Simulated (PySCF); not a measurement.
# C3H8O2Si: NMR shifts at several levels of theory, part 2 of 2

PySCF 2.14.0. Atoms count from 0. Earlier steps stand in the parts before.

## 6. Shielding tensors: PBE0/6-311+G(2d,p)

What the job is given:

```
{"job": {"kind": "nmr", "xc": "PBE0", "basis": "6-311+G(2d,p)", "pop": true}, "charge": 0, "multiplicity": 1}
C     -1.279970     1.432964    -0.806720
C     -0.621884     0.409882    -0.244674
O     -1.164625    -0.676030     0.343505
C     -2.561612    -0.791422     0.391696
O      0.711464     0.335999    -0.195971
Si     1.565000    -0.954580     0.490518
H     -2.366354     1.470437    -0.833040
H     -0.705013     2.245278    -1.246844
H     -2.784078    -1.736504     0.901979
H     -3.009946     0.044073     0.955561
H     -2.993876    -0.811737    -0.623061
H      1.278684    -1.089904     1.946445
H      1.283554    -2.234597    -0.218512
H      2.986752    -0.567404     0.289049
```

With the program's defaults for keys left out, this is: GIAO PBE0/6-311+G(2d,p) NMR shielding, non-relativistic, gas phase.

The program printed:

```text
coarse grid: 12016 points
cycle   1  E = -558.6143363298  dE =  7.198e-01  |g| = 7.711e-01  |ddm| = 3.307e+00
cycle   2  E = -558.5142993192  dE =  1.000e-01  |g| = 1.076e+00  |ddm| = 1.726e+00
cycle   3  E = -558.7187957728  dE = -2.045e-01  |g| = 1.072e-01  |ddm| = 1.075e+00
cycle   4  E = -558.7202851046  dE = -1.489e-03  |g| = 5.722e-02  |ddm| = 1.068e-01
cycle   5  E = -558.7209592914  dE = -6.742e-04  |g| = 1.174e-02  |ddm| = 5.166e-02
cycle   6  E = -558.7209871539  dE = -2.786e-05  |g| = 4.002e-03  |ddm| = 1.315e-02
cycle   7  E = -558.7209907377  dE = -3.584e-06  |g| = 1.007e-03  |ddm| = 3.840e-03
final grid: 110944 points
cycle   8  E = -558.7294990413  dE = -5.738e-05  |g| = 1.059e-02  |ddm| = 9.221e-02
cycle   9  E = -558.7294764660  dE =  2.258e-05  |g| = 1.529e-02  |ddm| = 1.459e-02
cycle  10  E = -558.7295175307  dE = -4.106e-05  |g| = 1.747e-03  |ddm| = 1.013e-02
cycle  11  E = -558.7295182225  dE = -6.918e-07  |g| = 4.351e-04  |ddm| = 1.950e-03
cycle  12  E = -558.7295182617  dE = -3.926e-08  |g| = 1.499e-04  |ddm| = 3.828e-04
cycle  13  E = -558.7295182666  dE = -4.896e-09  |g| = 3.472e-05  |ddm| = 1.350e-04
cycle  14  E = -558.7295182669  dE = -2.412e-10  |g| = 9.193e-06  |ddm| = 4.591e-05
converged SCF energy = -558.7295182669

GIAO shielding tensors (ppm)
atom      isotropic    diamagn.    paramagn.     s11        s22        s33       span
  0 C      129.320     256.897    -127.577     67.246    145.033    175.681    108.435
  1 C       20.376     244.432    -224.056    -80.761     64.522     77.366    158.127
  2 O      215.612     403.495    -187.883    122.676    243.294    280.868    158.192
  3 C      133.391     241.733    -108.341    105.912    111.840    182.422     76.510
  4 O      221.597     406.869    -185.272    165.107    231.401    268.284    103.177
  5 Si     383.326     877.087    -493.761    346.827    351.725    451.427    104.600
  6 H       28.571      32.510      -3.939     25.601     27.473     32.638      7.037
  7 H       28.170      32.439      -4.269     25.263     27.661     31.587      6.323
  8 H       27.846      28.752      -0.906     23.961     26.375     33.202      9.240
  9 H       28.106      28.889      -0.784     25.360     25.690     33.267      7.907
 10 H       28.107      28.865      -0.757     25.374     25.694     33.254      7.880
 11 H       26.240      28.410      -2.170     23.085     24.921     30.713      7.628
 12 H       26.244      28.412      -2.168     23.100     24.912     30.720      7.620
 13 H       26.586      28.029      -1.443     23.470     25.072     31.215      7.745
```

Run time: 29 s. Hardware: 1 thread, shared host.

This run: δ C1 166.1, C0 57.1, C3 53.0, O2 111.0, H11 5.15, H8 3.49 ppm (means over like atoms).

## 7. NMR shieldings: PBE0/def2-SVP

Same as in step 6 but for these lines:

```diff
@@ -1,2 +1,2 @@
-{"job": {"kind": "nmr", "xc": "PBE0", "basis": "6-311+G(2d,p)", "pop": true}, "charge": 0, "multiplicity": 1}
+{"job": {"kind": "nmr", "xc": "PBE0", "basis": "def2-SVP", "pop": true}, "charge": 0, "multiplicity": 1}
 C     -1.279970     1.432964    -0.806720
```

Method: GIAO PBE0/def2-SVP NMR shielding, non-relativistic, gas phase.

The program printed:

```text
coarse grid: 12016 points
cycle   1  E = -558.1615954225  dE =  6.876e-01  |g| = 7.193e-01  |ddm| = 3.676e+00
cycle   2  E = -558.0823349994  dE =  7.926e-02  |g| = 9.706e-01  |ddm| = 1.382e+00
cycle   3  E = -558.2615098428  dE = -1.792e-01  |g| = 8.529e-02  |ddm| = 8.320e-01
cycle   4  E = -558.2625496327  dE = -1.040e-03  |g| = 4.533e-02  |ddm| = 9.975e-02
cycle   5  E = -558.2629751700  dE = -4.255e-04  |g| = 9.447e-03  |ddm| = 4.272e-02
cycle   6  E = -558.2629945796  dE = -1.941e-05  |g| = 3.031e-03  |ddm| = 1.162e-02
cycle   7  E = -558.2629966267  dE = -2.047e-06  |g| = 9.023e-04  |ddm| = 3.314e-03
final grid: 110944 points
cycle   8  E = -558.3478969388  dE = -2.386e-05  |g| = 9.376e-03  |ddm| = 2.727e-02
cycle   9  E = -558.3478792041  dE =  1.773e-05  |g| = 1.350e-02  |ddm| = 1.614e-02
cycle  10  E = -558.3479140103  dE = -3.481e-05  |g| = 1.395e-03  |ddm| = 1.036e-02
cycle  11  E = -558.3479145137  dE = -5.034e-07  |g| = 2.328e-04  |ddm| = 1.585e-03
cycle  12  E = -558.3479145249  dE = -1.121e-08  |g| = 8.584e-05  |ddm| = 2.580e-04
cycle  13  E = -558.3479145266  dE = -1.701e-09  |g| = 2.108e-05  |ddm| = 8.717e-05
cycle  14  E = -558.3479145267  dE = -9.709e-11  |g| = 5.626e-06  |ddm| = 2.358e-05
converged SCF energy = -558.3479145267

GIAO shielding tensors (ppm)
atom      isotropic    diamagn.    paramagn.     s11        s22        s33       span
  0 C      136.452     256.861    -120.408     78.124    148.264    182.969    104.845
  1 C       37.774     254.421    -216.647    -57.367     78.367     92.322    149.690
  2 O      235.577     400.640    -165.063    144.610    264.134    297.985    153.375
  3 C      142.611     240.979     -98.368    116.360    123.333    188.140     71.780
  4 O      239.320     394.340    -155.021    186.239    258.291    273.429     87.191
  5 Si     449.552     879.478    -429.927    418.505    420.739    509.411     90.906
  6 H       28.588      32.265      -3.677     25.407     27.299     33.059      7.652
  7 H       28.151      32.120      -3.969     24.876     27.372     32.204      7.328
  8 H       27.818      28.150      -0.332     23.818     26.160     33.476      9.658
  9 H       28.154      28.853      -0.698     25.161     25.629     33.673      8.512
 10 H       28.157      28.819      -0.661     25.174     25.639     33.659      8.485
 11 H       26.477      29.800      -3.323     23.319     25.098     31.013      7.694
 12 H       26.481      29.768      -3.287     23.331     25.092     31.019      7.687
 13 H       26.737      29.110      -2.373     23.485     25.167     31.558      8.073
```

It took 13 s on 1 thread, shared host.

This run: δ C1 155.9, C0 57.3, C3 51.1, O2 107.5, H11 4.78, H8 3.30 ppm (means over like atoms).

## 8. Shielding tensors: PBE0/def2-TZVP

Same as in step 7 but for these lines:

```diff
@@ -1,2 +1,2 @@
-{"job": {"kind": "nmr", "xc": "PBE0", "basis": "def2-SVP", "pop": true}, "charge": 0, "multiplicity": 1}
+{"job": {"kind": "nmr", "xc": "PBE0", "basis": "def2-TZVP", "pop": true}, "charge": 0, "multiplicity": 1}
 C     -1.279970     1.432964    -0.806720
```

With the program's defaults for keys left out, this is: GIAO PBE0/def2-TZVP NMR shielding, non-relativistic, gas phase.

The program printed:

```text
coarse grid: 12016 points
cycle   1  E = -558.6576153418  dE =  7.111e-01  |g| = 7.730e-01  |ddm| = 2.700e+00
cycle   2  E = -558.5601128354  dE =  9.750e-02  |g| = 1.074e+00  |ddm| = 1.015e+00
cycle   3  E = -558.7624175679  dE = -2.023e-01  |g| = 1.048e-01  |ddm| = 6.206e-01
cycle   4  E = -558.7638589707  dE = -1.441e-03  |g| = 5.602e-02  |ddm| = 8.621e-02
cycle   5  E = -558.7645012735  dE = -6.423e-04  |g| = 1.179e-02  |ddm| = 3.736e-02
cycle   6  E = -558.7645299521  dE = -2.868e-05  |g| = 3.881e-03  |ddm| = 1.007e-02
cycle   7  E = -558.7645333081  dE = -3.356e-06  |g| = 9.837e-04  |ddm| = 3.157e-03
final grid: 110944 points
cycle   8  E = -558.7576509743  dE = -5.894e-05  |g| = 9.919e-03  |ddm| = 6.390e-02
cycle   9  E = -558.7576324492  dE =  1.853e-05  |g| = 1.416e-02  |ddm| = 1.157e-02
cycle  10  E = -558.7576678210  dE = -3.537e-05  |g| = 1.629e-03  |ddm| = 7.272e-03
cycle  11  E = -558.7576684147  dE = -5.936e-07  |g| = 3.797e-04  |ddm| = 1.425e-03
cycle  12  E = -558.7576684445  dE = -2.982e-08  |g| = 1.385e-04  |ddm| = 3.150e-04
cycle  13  E = -558.7576684486  dE = -4.146e-09  |g| = 3.461e-05  |ddm| = 9.912e-05
cycle  14  E = -558.7576684489  dE = -2.385e-10  |g| = 8.281e-06  |ddm| = 2.613e-05
converged SCF energy = -558.7576684489

GIAO shielding tensors (ppm)
atom      isotropic    diamagn.    paramagn.     s11        s22        s33       span
  0 C      129.216     257.321    -128.105     67.145    144.768    175.736    108.592
  1 C       18.513     250.560    -232.047    -82.616     62.290     75.866    158.483
  2 O      216.961     393.962    -177.000    121.092    244.221    285.571    164.479
  3 C      132.557     243.303    -110.746    104.706    110.897    182.066     77.360
  4 O      219.061     385.784    -166.722    163.858    231.023    262.303     98.445
  5 Si     372.321     879.520    -507.198    336.822    339.255    440.887    104.064
  6 H       28.467      31.819      -3.352     25.554     27.325     32.521      6.967
  7 H       28.139      31.434      -3.295     25.257     27.563     31.597      6.340
  8 H       27.822      28.822      -1.000     24.038     26.256     33.173      9.135
  9 H       28.121      29.173      -1.052     25.439     25.689     33.235      7.796
 10 H       28.123      29.155      -1.032     25.452     25.696     33.222      7.771
 11 H       26.240      29.753      -3.513     23.178     24.853     30.687      7.509
 12 H       26.245      29.730      -3.486     23.195     24.843     30.695      7.500
 13 H       26.532      29.114      -2.583     23.483     24.961     31.151      7.669
```

Wall time 32 s (1 thread, shared host).

This run: δ C1 168.1, C0 57.4, C3 54.1, O2 115.6, H11 5.14, H8 3.46 ppm (means over like atoms).

## 9. Side by side: NMR shifts

Shifts (ppm) of some atoms, chosen among heavy atoms and hydrogens apart, means over like atoms, with basis size and wall time:

```csv
run,C1,C0,H11,H8,O2,O4,Si5,functions,time
PBE0/STO-3G,123.2,63.7,2.71,2.25,30.6,-12.1,-43.1,42,4.1 s
PBE0/6-31G,153.7,61.6,5.07,3.71,88.9,70.4,-6.9,74,7.5 s
PBE0/6-31G*,150.2,56.9,5.07,3.46,86.8,85.3,-9.9,104,11 s
"PBE0/6-311+G(2d,p)",166.1,57.1,5.15,3.49,111.0,105.0,-38.9,218,29 s
PBE0/def2-SVP,155.9,57.3,4.78,3.30,107.5,103.7,-42.4,128,13 s
PBE0/def2-TZVP,168.1,57.4,5.14,3.46,115.6,113.5,-40.8,240,32 s
```

## 10. Outcome

What follows sums up all 2 parts.

| quantity | value |
| --- | --- |
| point group | Cs |
| rotational constants (main isotopes) | 5.17, 1.97, 1.47 GHz |
| 13C shifts against TMS (PBE0/STO-3G) | 123.2, 63.7, 47.9 ppm |
| 1H shifts against TMS (PBE0/STO-3G, means over atoms taken as alike) | 2.93, 2.71, 2.48, 2.25 ppm |
| 17O shifts against H2O (PBE0/STO-3G) | 30.6, -12.1 ppm |
| 29Si shifts against TMS (PBE0/STO-3G) | -43.1 ppm |
| range of the shift of O4 | -12.1 to 113.5 ppm |
| property runs in this session | 6, of which 0 failed and 1 gave unsound results |

**Reading.** Single values in the summary come from the first run of each kind that ended normally (PBE0/STO-3G), which need not be the best level. A minimal basis gives no usable values, so read them as a test of settings alone. Over 5 steps the energy fell by 0.136 eV; of the close pairs, O4–Si5 changed most, 1.642 to 1.693 Å. At PBE0/STO-3G: The largest span, 196 ppm, is at O4, where the paramagnetic term is -25 ppm. In ppm, O4 moves most: its shift spreads over 125.6 ppm, from -12.1 (PBE0/STO-3G) to 113.5 (PBE0/def2-TZVP). A minimal basis is unusable for shieldings, so that end is no result.
